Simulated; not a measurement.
# HgTe (wurtzite type): Wannier functions and tight-binding models, part 2 of 2

Where do the localised orbitals of HgTe (wurtzite type) sit, how far are they spread, and how do the settings change that? The runs, in order: PBE, anion s p, 6×6×2; PBE, anion s p, 6×6×4; PBE, anion p, 6×6×2; PBE, metal d and anion p, 6×6×2; PBE, metal d, 6×6×2; r2SCAN, anion s p, 6×6×2; r2SCAN, metal d, 6×6×2 (level, trial orbitals, Wannier mesh).

Plane waves, PAW; no spin-orbit coupling unless a run is so named. Earlier steps stand in the parts before.

### Step 5. PBE, metal d and anion p, 6×6×2

Contents of input.yaml:

```yaml
crystal:
  lattice:
    - [4.6426044414, 0.0, 0.0]
    - [-2.3213022207, 4.0206133859, 0.0]
    - [0.0, 0.0, 7.6245015795]
  atoms:
    - { symbol: Hg, position: [0.3333333333, 0.6666666667, 0.0004981606] }
    - { symbol: Hg, position: [0.6666666667, 0.3333333333, 0.5004981606] }
    - { symbol: Te, position: [0.3333333333, 0.6666666667, 0.3745018394] }
    - { symbol: Te, position: [0.6666666667, 0.3333333333, 0.8745018394] }
kpoints:
  mp_grid: { grid: [6, 6, 4] }
  band_path:
    path:
      - [[0.0, 0.0, 0.0], [0.5, 6.363427303736e-17, -1.865175897542e-34], [0.3333333333333, 0.3333333333333, -3.730351795084e-34], [0.0, 0.0, 0.0], [-1.659603087879e-138, -1.170813102856e-50, 0.5], [0.5, 6.363427303736e-17, 0.5], [0.3333333333333, 0.3333333333333, 0.5], [-1.659603087879e-138, -1.170813102856e-50, 0.5]]
      - [[0.5, 6.363427303736e-17, 0.5], [0.5, 6.363427303736e-17, -1.865175897542e-34]]
      - [[0.3333333333333, 0.3333333333333, 0.5], [0.3333333333333, 0.3333333333333, -3.730351795084e-34]]
    npoints: 10
hamiltonian:
  xc: pbe
scf:
  occupations: { method: fermi_dirac, width: 0.02 }
  n_extra_bands: 6
output:
  forces: false
  stress: false
  eigenvalues: true
  wannier:
    kmesh: [6, 6, 2]
    projections: [{ species: Hg, l: d }, { species: Te, l: p }]
    minimise: true
    write_hr: true
    conv_tol: 1.0e-08
    max_iter: 3000
```

The run is started by

```sh
$ dft run input.yaml --threads 4 --pin off --max-ram 3686MiB --backend cpu --events-out ev --progress --plain --runs-dir out
```

Output:

```text
Warning: RAYON_NUM_THREADS=4 ignored (pool sized by the plan → 4); use --threads N
scf.n_extra_bands = 6 over 36 filled bands (N_el = 72.0): the run solves 42 bands
[... 9 set-up lines as earlier in the session ...]
Crystal: 4 atoms, lattice volume = 142.320 Å³
Basis set: ecut = 420 eV, 2779 PW (Γ)
Bands: 42, of which v1, the nominal top of the filled ones, is band 36 counted from 1 (35 counted from 0)
[... 2 set-up lines as earlier in the session ...]
k-points: 21 of 144 (time reversal used)
[... 8 set-up lines as earlier in the session ...]
SCF iter   1: F=—  HF=-41587.436215 eV  |F-HF|=—  |Δ(HF+E_count)|=         —  Δρ=1.04e-3  dr2=3.03e-3  ethr=1.77e-3  ⟨swp⟩=7.5  Hψ=3489  notcnv=0
preconditioner: auto → Resta (q_TF=auto, 2.435 Å⁻¹)  ε∞=4.7  [insulator: Δε(μ)=0.571 eV  Ē_g=9.670 eV  σ=0.020 eV  W_gap=0.51  n_scr=34 (ndim 8)  ℏωp=18.7 eV  f_vac=0.197  D(μ)=0.36/eV (n_scr^D=0)  ε∞_Penn≈4.7]
SCF iter   2: F=—  HF=-41587.436841 eV  |F-HF|=—  |Δ(HF+E_count)|=   6.26e-4  Δρ=6.59e-4  dr2=1.21e-3  ethr=4.21e-6  ⟨swp⟩=3.2  Hψ=1915  notcnv=0  defer=31
SCF iter   3: F=—  HF=-41587.436976 eV  |F-HF|=—  |Δ(HF+E_count)|=   1.36e-4  Δρ=2.49e-4  dr2=9.23e-5  ethr=1.68e-6  ⟨swp⟩=2.0  Hψ=1322  notcnv=0  defer=31
SCF iter   4: F=—  HF=-41587.437028 eV  |F-HF|=—  |Δ(HF+E_count)|=   5.17e-5  Δρ=1.14e-4  dr2=2.90e-5  ethr=1.28e-7  ⟨swp⟩=2.2  Hψ=1323  notcnv=0  defer=31
SCF iter   5: F=—  HF=-41587.437051 eV  |F-HF|=—  |Δ(HF+E_count)|=   2.30e-5  Δρ=3.77e-5  dr2=3.74e-6  ethr=4.03e-8  ⟨swp⟩=2.0  Hψ=1129  notcnv=0  defer=31
SCF iter   6: F=—  HF=-41587.437057 eV  |F-HF|=—  |Δ(HF+E_count)|=   5.93e-6  Δρ=8.82e-6  dr2=1.50e-7  ethr=5.20e-9  ⟨swp⟩=2.0  Hψ=1229  notcnv=0  defer=31
SCF iter   7: F=-41587.437058 eV  HF=-41587.437058 eV  |F-HF|=2.65e-8  |Δ(HF+E_count)|=   4.35e-7  Δρ=3.88e-6  dr2=2.71e-8  ethr=1.39e-10  ⟨swp⟩=7.7  Hψ=2636  notcnv=0
SCF 1 converged in 7 iterations: F = -41587.437058 eV  dr2 = 2.71e-8
NSCF: frozen V_eff on 93 k-points
NSCF: frozen V_eff on 17 k-points
WARN: eigensolver did not converge (k=1): 1 band(s) unlocked after 20 sweeps at ethr=3.15e-12 eV (storage-precision floor; scheduled 1.00e-12 eV) (lowest unlocked band 41, counted from 0; max residual 1.06e-5 eV among the unlocked bands, 1.06e-5 eV over every band; other slots of this pass that fall short are told together in one closing line; warning suppressed until the next SCF loop or pass starts)
the Wannier pass solved 17 of the 72 points of its mesh, and has the states at the others by symmetry: states obtained by the crystal's operations at points that were solved too leave a residual of 4.06e-13 eV (read by the count's bands and the next), within 6.67e-6 eV
NSCF: frozen V_eff on 17 k-points
the Wannier pass solved 17 of the 72 points of its mesh, and has the states at the others by symmetry: states obtained by the crystal's operations at points that were solved too leave a residual of 3.84e-13 eV (read by the count's bands and the next), within 6.67e-6 eV
SCF converged after 7 iterations
Free energy (F): -41587.437058 eV
Harris-Foulkes:  -41587.437058 eV  (|F-HF|=2.65e-8)
Internal energy: -41587.436644 eV  (E = F + TS)
E sigma→0 (E₀):  -41587.436851 eV
Entropy (-TS):   -0.000413 eV (-0.103 meV/atom)
Fermi energy:    7.928124 eV
--- Per-component energies (eV) ---
  E_band       = -1586.709036
  E_kinetic    = 1566.959759
  E_local      = -9855.436796  (includes V_loc(G=0)·N_el)
  E_nonlocal   = -475.465368
  E_hartree    = 4775.363124
  E_xc         = -688.489181
  E_vxc        = -731.602301  (∫ρ·V_xc dr)
  E_paw        = -29213.455745  (= ΣΔE_a)
  E_vpaw       = -1641.898612  (= ΣTr[D̂ρ^β])
  E_aug_tail   = 0.001444  (compensation charges beyond the density's cutoff)
  E_ewald      = -7696.913881
  E_smearing   = -0.000413  (= −TS)
  E_closure    = -0.000000  (closes the sum)
  Σ components = -41587.437058   (vs F -41587.437058, Δ=0.00e0)
--- Band table (eV; the first three rows and the last of 21) ---
  k-point 0: bands = ["-106.7770", "-106.7770", "-55.2342", "-55.2342", "-55.2341", "-55.2341", "-55.2341", "-55.2341", "-28.6547", "-28.6544", "-28.6516", "-28.6516", "-28.6515", "-28.6515", "-28.6459", "-28.6459", "-28.6457", "-28.6457", "-3.7086", "-3.1982", "0.8575", "0.8697", "0.8697", "0.9547", "0.9547", "1.2925", "1.2925", "1.3515", "1.3515", "1.5956", "2.7597", "7.0371", "7.0371", "7.1060", "7.8458", "7.9274", "7.9274", "8.5090", "12.2304", "12.2304", "12.3993", "13.4172"]
  k-point 1: bands = ["-106.7770", "-106.7770", "-55.2342", "-55.2342", "-55.2341", "-55.2341", "-55.2341", "-55.2341", "-28.6547", "-28.6545", "-28.6516", "-28.6516", "-28.6515", "-28.6515", "-28.6459", "-28.6459", "-28.6457", "-28.6457", "-3.6383", "-3.2773", "0.8796", "0.8796", "0.8815", "0.9395", "0.9395", "1.2920", "1.3031", "1.3031", "1.3450", "1.3450", "3.4132", "6.0284", "7.1522", "7.1522", "7.7778", "7.7778", "8.6204", "8.6345", "12.1205", "12.3690", "12.3690", "13.1815"]
  k-point 2: bands = ["-106.7770", "-106.7770", "-55.2342", "-55.2342", "-55.2341", "-55.2341", "-55.2341", "-55.2341", "-28.6546", "-28.6546", "-28.6515", "-28.6515", "-28.6515", "-28.6515", "-28.6458", "-28.6458", "-28.6458", "-28.6458", "-3.4622", "-3.4622", "0.9070", "0.9070", "0.9070", "0.9070", "0.9976", "0.9976", "1.3261", "1.3261", "1.3261", "1.3261", "4.6476", "4.6476", "7.4482", "7.4482", "7.4482", "7.4482", "8.8520", "8.8520", "12.7326", "12.7326", "12.7326", "12.7326"]
  k-point 20: bands = ["-106.7770", "-106.7770", "-55.2342", "-55.2342", "-55.2341", "-55.2341", "-55.2341", "-55.2341", "-28.6543", "-28.6543", "-28.6518", "-28.6518", "-28.6515", "-28.6515", "-28.6457", "-28.6457", "-28.6456", "-28.6456", "-3.0589", "-3.0589", "1.0341", "1.0341", "1.0494", "1.0494", "1.2620", "1.2620", "1.2968", "1.2968", "1.7651", "1.7651", "2.7602", "2.7602", "5.3761", "5.3761", "6.5869", "6.5869", "9.9289", "9.9289", "12.9057", "12.9057", "12.9803", "12.9803"]
Wannier search: line search 1 of at most 3000: gauge-dependent spread (as the search counts it) 1.9839174 Å², largest recent change 7.2e-1 Å² and fall left 1.1e-3 Å² against conv_tol 1.0e-8 Å², 0 stops escaped
```

Wall time 15 s (4 threads of Arm Neoverse V2, shared host); peak memory 0.58 GiB.

The eigensolver's warning concerns residuals under 0.0001 eV, too small to move the results.

wannier.win, as written (k points left out):

```
! dft wannier90 interface
! projections by site (counted from 0) and shell: 0 5D, 1 5D, 2 5P, 3 5P
! states of the run's bands (counted from 1): 21-30, combinations of 31-37
! their least projectability: 0.6436
num_bands = 16
num_wann  = 16
num_iter  = 2000
conv_tol = 1e-8
conv_window = 5
guiding_centres = true
shell_list = 2 1
write_hr = true

begin unit_cell_cart
Ang
  4.642604441356777  0.0  0.0
  -2.3213022206783887  4.020613385937431  0.0
  0.0  0.0  7.6245015795
end unit_cell_cart

begin atoms_frac
Hg  0.3333333333333333  0.6666666666666666  0.0004981606
Hg  0.6666666666666666  0.3333333333333333  0.5004981606
Te  0.3333333333333333  0.6666666666666666  0.3745018394
Te  0.6666666666666666  0.3333333333333333  0.8745018394
end atoms_frac

mp_grid = 6 6 2
```

wannier.win names the bands that the functions span: 21-30, combinations of 31-37 (counted from 1; 36 are filled by count, though the bands overlap). Combinations are drawn from entangled bands, so such a model needn't follow any one band.

The head of wannier.spreads.toml:

```toml
omega_i_ang2 = 27.661138753140335
omega_d_ang2 = 0.04962535080027361
omega_od_ang2 = 1.915049156936796
omega_total_ang2 = 29.625813260877404
least_projectability = 0.6435584143581883
b_vectors_match_mmn = true
n_iter = 44
converged = true
rejected_fitted_steps = 0
```

The functions (centres in Å, on-site energies from the highest level of the last filled band):

```
 n       x      y       z  spread (Å²)  on-site (eV)  nearest atoms  distance (Å)
 1   0.009  2.675  -0.024        0.976        -6.301            Hg1          0.03
 2  -0.014  2.667   0.033        0.863        -6.464            Hg1          0.04
 3   0.005  2.699   0.033        0.863        -6.464            Hg1          0.04
 4  -0.014  2.655  -0.017        0.911        -6.405            Hg1          0.04
 5   0.015  2.706  -0.017        0.911        -6.405            Hg1          0.04
 6   2.313  1.345   3.789        0.976        -6.301            Hg2          0.03
 7   2.335  1.354   3.846        0.863        -6.464            Hg2          0.04
 8   2.316  1.321   3.846        0.863        -6.464            Hg2          0.04
 9   2.336  1.366   3.795        0.911        -6.405            Hg2          0.04
10   2.307  1.315   3.795        0.911        -6.405            Hg2          0.04
11   0.077  2.636   2.493        3.409        -3.062            Te3          0.37
12  -0.195  2.442   3.033        3.440        -3.003            Te3          0.36
13   0.108  2.969   3.033        3.440        -3.003            Te3          0.36
14   2.244  1.385   6.305        3.409        -3.062            Te4          0.37
15   2.517  1.578   6.845        3.440        -3.003            Te4          0.36
16   2.213  1.052   6.845        3.440        -3.003            Te4          0.36
```

### Step 6. PBE, metal d, 6×6×2

input.yaml, as its differences from that of step 5:

```diff
@@ -29,3 +29,3 @@
     kmesh: [6, 6, 2]
-    projections: [{ species: Hg, l: d }, { species: Te, l: p }]
+    projections: [{ species: Hg, l: d }]
     minimise: true
```

The run is started by

```sh
$ dft run input.yaml --threads 4 --pin off --max-ram 3686MiB --backend cpu --events-out ev --progress --plain --runs-dir out
```

Output, cut to the lines that bear on the results:

```text
Warning: RAYON_NUM_THREADS=4 ignored (pool sized by the plan → 4); use --threads N
scf.n_extra_bands = 6 over 36 filled bands (N_el = 72.0): the run solves 42 bands
[...]
[... 4 set-up lines as earlier in the session ...]
[...]
Crystal: 4 atoms, lattice volume = 142.320 Å³
Basis set: ecut = 420 eV, 2779 PW (Γ)
Bands: 42, of which v1, the nominal top of the filled ones, is band 36 counted from 1 (35 counted from 0)
[... 2 set-up lines as earlier in the session ...]
[...]
WARN: eigensolver did not converge (k=1): 1 band(s) unlocked after 20 sweeps at ethr=3.15e-12 eV (storage-precision floor; scheduled 1.00e-12 eV) (lowest unlocked band 41, counted from 0; max residual 1.06e-5 eV among the unlocked bands, 1.06e-5 eV over every band; other slots of this [...]
SCF converged after 7 iterations
Free energy (F): -41587.437058 eV
[...]
E sigma→0 (E₀):  -41587.436851 eV
Entropy (-TS):   -0.000413 eV (-0.103 meV/atom)
Fermi energy:    7.928124 eV
[...]
--- Band table (eV; the first three rows and the last of 21) ---
[...]
Wannier search: line search 1 of at most 3000: gauge-dependent spread (as the search counts it) 0.4684055 Å², largest recent change 3.5e-2 Å² and fall left 8.0e-4 Å² against conv_tol 1.0e-8 Å², 0 stops escaped
WARN: <dir> 58 periodic images of 54 elements of H(R) lie 4.88e-4 to 1.95e-3 Å beyond their element's nearest image, near the 9.77e-4 Å window within which an element is shared among its images; whether they share it moves the interpolated H(k) by 1.5e-3 eV (Frobenius norm, root mean [...]
```

Run time: 11 s. Hardware: 4 threads of Arm Neoverse V2, shared host; peak memory 0.58 GiB.

The eigensolver's warning concerns residuals under 0.0001 eV, too small to move the results.

wannier.win names the bands that the functions span: 21-30 (counted from 1; 36 are filled by count, though the bands overlap).

The head of wannier.spreads.toml:

```toml
omega_i_ang2 = 15.062925160805051
omega_d_ang2 = 0.010108602442191479
omega_od_ang2 = 0.4087279239247977
omega_total_ang2 = 15.48176168717204
least_projectability = 0.7688613967987812
b_vectors_match_mmn = true
n_iter = 35
converged = true
rejected_fitted_steps = 2
```

The functions (centres in Å, on-site energies from the highest level of the last filled band):

```
 n       x      y       z  spread (Å²)  on-site (eV)  nearest atoms  distance (Å)
 1   0.042  2.656   0.110        1.801        -6.755            Hg1          0.12
 2   0.003  2.679   0.003        0.980        -6.663            Hg1          0.00
 3  -0.003  2.682   0.003        0.980        -6.663            Hg1          0.00
 4   0.043  2.807  -0.072        1.989        -6.758            Hg1          0.15
 5  -0.088  2.580  -0.072        1.990        -6.758            Hg1          0.15
 6   2.364  1.365   3.923        1.801        -6.755            Hg2          0.12
 7   2.324  1.342   3.815        0.980        -6.663            Hg2          0.00
 8   2.319  1.339   3.815        0.980        -6.663            Hg2          0.00
 9   2.365  1.214   3.741        1.989        -6.758            Hg2          0.15
10   2.234  1.441   3.741        1.990        -6.758            Hg2          0.15
```

### Step 7. r2SCAN, anion s p, 6×6×2

input.yaml, as its differences from that of step 6:

```diff
@@ -19,3 +19,3 @@
 hamiltonian:
-  xc: pbe
+  xc: r2scan
 scf:
@@ -29,3 +29,3 @@
     kmesh: [6, 6, 2]
-    projections: [{ species: Hg, l: d }]
+    projections: [{ species: Te, l: s }, { species: Te, l: p }]
     minimise: true
```

The run is started by

```sh
$ dft run input.yaml --threads 4 --pin off --max-ram 3686MiB --backend cpu --events-out ev --progress --plain --runs-dir out
```

Output, cut to the lines that bear on the results:

```text
Warning: RAYON_NUM_THREADS=4 ignored (pool sized by the plan → 4); use --threads N
scf.n_extra_bands = 6 over 36 filled bands (N_el = 72.0): the run solves 42 bands
[...]
[... 1 set-up line as earlier in the session ...]
Pseudopotential: Hg, paw, valence charge 20, recommended cutoff 500 eV (meta_gga), Hg.paw
Pseudopotential: Te, paw, valence charge 16, recommended cutoff 500 eV (meta_gga), Te.paw
Functional definition: r2SCAN
[...]
Crystal: 4 atoms, lattice volume = 142.320 Å³
[...]
SCF converged after 7 iterations
Free energy (F): -41646.050594 eV
[...]
E sigma→0 (E₀):  -41646.050387 eV
Entropy (-TS):   -0.000413 eV (-0.103 meV/atom)
Fermi energy:    7.685364 eV
[...]
--- Band table (eV; the first three rows and the last of 21) ---
[...]
Wannier search: line search 1 of at most 3000: gauge-dependent spread (as the search counts it) 4.3656104 Å², largest recent change 1.3e0 Å² and fall left 8.3e-2 Å² against conv_tol 1.0e-8 Å², 0 stops escaped
```

Wall time 20 s (4 threads of Arm Neoverse V2, shared host); peak memory 0.88 GiB.

wannier.win names the bands that the functions span: 19-20, combinations of 31-37 (counted from 1; 36 are filled). Combinations are drawn from entangled bands, so such a model needn't follow any one band.

The head of wannier.spreads.toml:

```toml
omega_i_ang2 = 25.608350829167932
omega_d_ang2 = 0.04540451241170244
omega_od_ang2 = 0.9944240073306384
omega_total_ang2 = 26.648179348910272
least_projectability = 0.6168421534421589
b_vectors_match_mmn = true
n_iter = 22
converged = true
rejected_fitted_steps = 0
```

The functions (centres in Å, on-site energies from the highest level of the last filled band):

```
n       x      y      z  spread (Å²)  on-site (eV)  nearest atoms  distance (Å)
1   0.713  2.269  3.161        3.349        -4.785            Te3          0.88
2   1.609  1.752  6.973        3.349        -4.785            Te4          0.88
3   0.000  2.680  1.979        3.276        -4.838            Te3          0.88
4  -0.713  2.269  3.161        3.349        -4.785            Te3          0.88
5   0.000  3.503  3.161        3.349        -4.785            Te3          0.88
6   2.321  1.340  5.791        3.276        -4.838            Te4          0.88
7   3.034  1.752  6.973        3.349        -4.785            Te4          0.88
8   2.321  0.517  6.973        3.349        -4.785            Te4          0.88
```

### Step 8. r2SCAN, metal d, 6×6×2

input.yaml, as its differences from that of step 7:

```diff
@@ -29,3 +29,3 @@
     kmesh: [6, 6, 2]
-    projections: [{ species: Te, l: s }, { species: Te, l: p }]
+    projections: [{ species: Hg, l: d }]
     minimise: true
```

The run is started by

```sh
$ dft run input.yaml --threads 4 --pin off --max-ram 3686MiB --backend cpu --events-out ev --progress --plain --runs-dir out
```

Output, cut to the lines that bear on the results:

```text
Warning: RAYON_NUM_THREADS=4 ignored (pool sized by the plan → 4); use --threads N
scf.n_extra_bands = 6 over 36 filled bands (N_el = 72.0): the run solves 42 bands
[...]
[... 4 set-up lines as earlier in the session ...]
[...]
Crystal: 4 atoms, lattice volume = 142.320 Å³
Basis set: ecut = 500 eV, 3657 PW (Γ), exchange–correlation on 144×144×240 points (64 copies of the dense FFT grid, shifted against one another)
[...]
Free energy (F): -41646.050594 eV
[...]
E sigma→0 (E₀):  -41646.050387 eV
Entropy (-TS):   -0.000413 eV (-0.103 meV/atom)
Fermi energy:    7.685364 eV
[...]
--- Band table (eV; the first three rows and the last of 21) ---
[...]
Wannier search: line search 1 of at most 3000: gauge-dependent spread (as the search counts it) 0.4527110 Å², largest recent change 3.4e-2 Å² and fall left 8.5e-4 Å² against conv_tol 1.0e-8 Å², 0 stops escaped
WARN: <dir> 48 periodic images of 48 elements of H(R) lie 4.88e-4 to 1.95e-3 Å beyond their element's nearest image, near the 9.77e-4 Å window within which an element is shared among its images; whether they share it moves the interpolated H(k) by 1.5e-3 eV (Frobenius norm, root mean [...]
```

Run time: 16 s. Hardware: 4 threads of Arm Neoverse V2, shared host; peak memory 0.88 GiB.

wannier.win names the bands that the functions span: 21-30 (counted from 1; 36 are filled).

The head of wannier.spreads.toml:

```toml
omega_i_ang2 = 14.94894475519034
omega_d_ang2 = 0.009375832040239514
omega_od_ang2 = 0.39401945088039503
omega_total_ang2 = 15.352340038110974
least_projectability = 0.7673237534974681
b_vectors_match_mmn = true
n_iter = 41
converged = true
rejected_fitted_steps = 2
```

The functions (centres in Å, on-site energies from the highest level of the last filled band):

```
 n       x      y       z  spread (Å²)  on-site (eV)  nearest atoms  distance (Å)
 1   0.043  2.656   0.110        1.794        -7.028            Hg1          0.12
 2   0.003  2.679   0.003        0.963        -6.927            Hg1          0.00
 3  -0.002  2.682   0.003        0.963        -6.927            Hg1          0.00
 4   0.044  2.807  -0.072        1.978        -7.032            Hg1          0.15
 5  -0.088  2.579  -0.072        1.978        -7.032            Hg1          0.15
 6   2.364  1.365   3.922        1.794        -7.028            Hg2          0.12
 7   2.324  1.342   3.815        0.963        -6.927            Hg2          0.00
 8   2.319  1.339   3.815        0.963        -6.927            Hg2          0.00
 9   2.365  1.213   3.740        1.978        -7.032            Hg2          0.15
10   2.233  1.441   3.740        1.978        -7.032            Hg2          0.15
```

### Step 9. All runs side by side

```
                            run  functions  total spread (Å²)  invariant part (Å²)  mean spread (Å²)  time
          PBE, anion s p, 6×6×2          8             27.083               26.008             3.385  13 s
          PBE, anion s p, 6×6×4          8             28.837               27.947             3.605  15 s
            PBE, anion p, 6×6×2          6             27.551               26.052             4.592  13 s
PBE, metal d and anion p, 6×6×2         16             29.626               27.661             1.852  15 s
            PBE, metal d, 6×6×2         10             15.482               15.063             1.548  11 s
       r2SCAN, anion s p, 6×6×2          8             26.648               25.608             3.331  20 s
         r2SCAN, metal d, 6×6×2         10             15.352               14.949             1.535  16 s
```

### Step 10. What came out

This closing draws on all 2 parts.

| quantity | value |
| --- | --- |
| total spread, PBE, anion s p, 6×6×2 | 27.08 Å² over 8 functions |
| total spread, PBE, anion s p, 6×6×4 | 28.84 Å² over 8 functions |
| total spread, PBE, anion p, 6×6×2 | 27.55 Å² over 6 functions |
| total spread, PBE, metal d and anion p, 6×6×2 | 29.63 Å² over 16 functions |
| total spread, PBE, metal d, 6×6×2 | 15.48 Å² over 10 functions |
| total spread, r2SCAN, anion s p, 6×6×2 | 26.65 Å² over 8 functions |
| total spread, r2SCAN, metal d, 6×6×2 | 15.35 Å² over 10 functions |
| centres of the first set | 0.89 Å from the nearest atom |

**Reading.** With PBE, anion s p, 6×6×2 the 8 functions move off the atoms, with a mean spread of 3.39 Å²; 96 % of the total is gauge invariant. On one set and mesh the functional gives 27.08 (PBE), 26.65 (r2SCAN) Å².
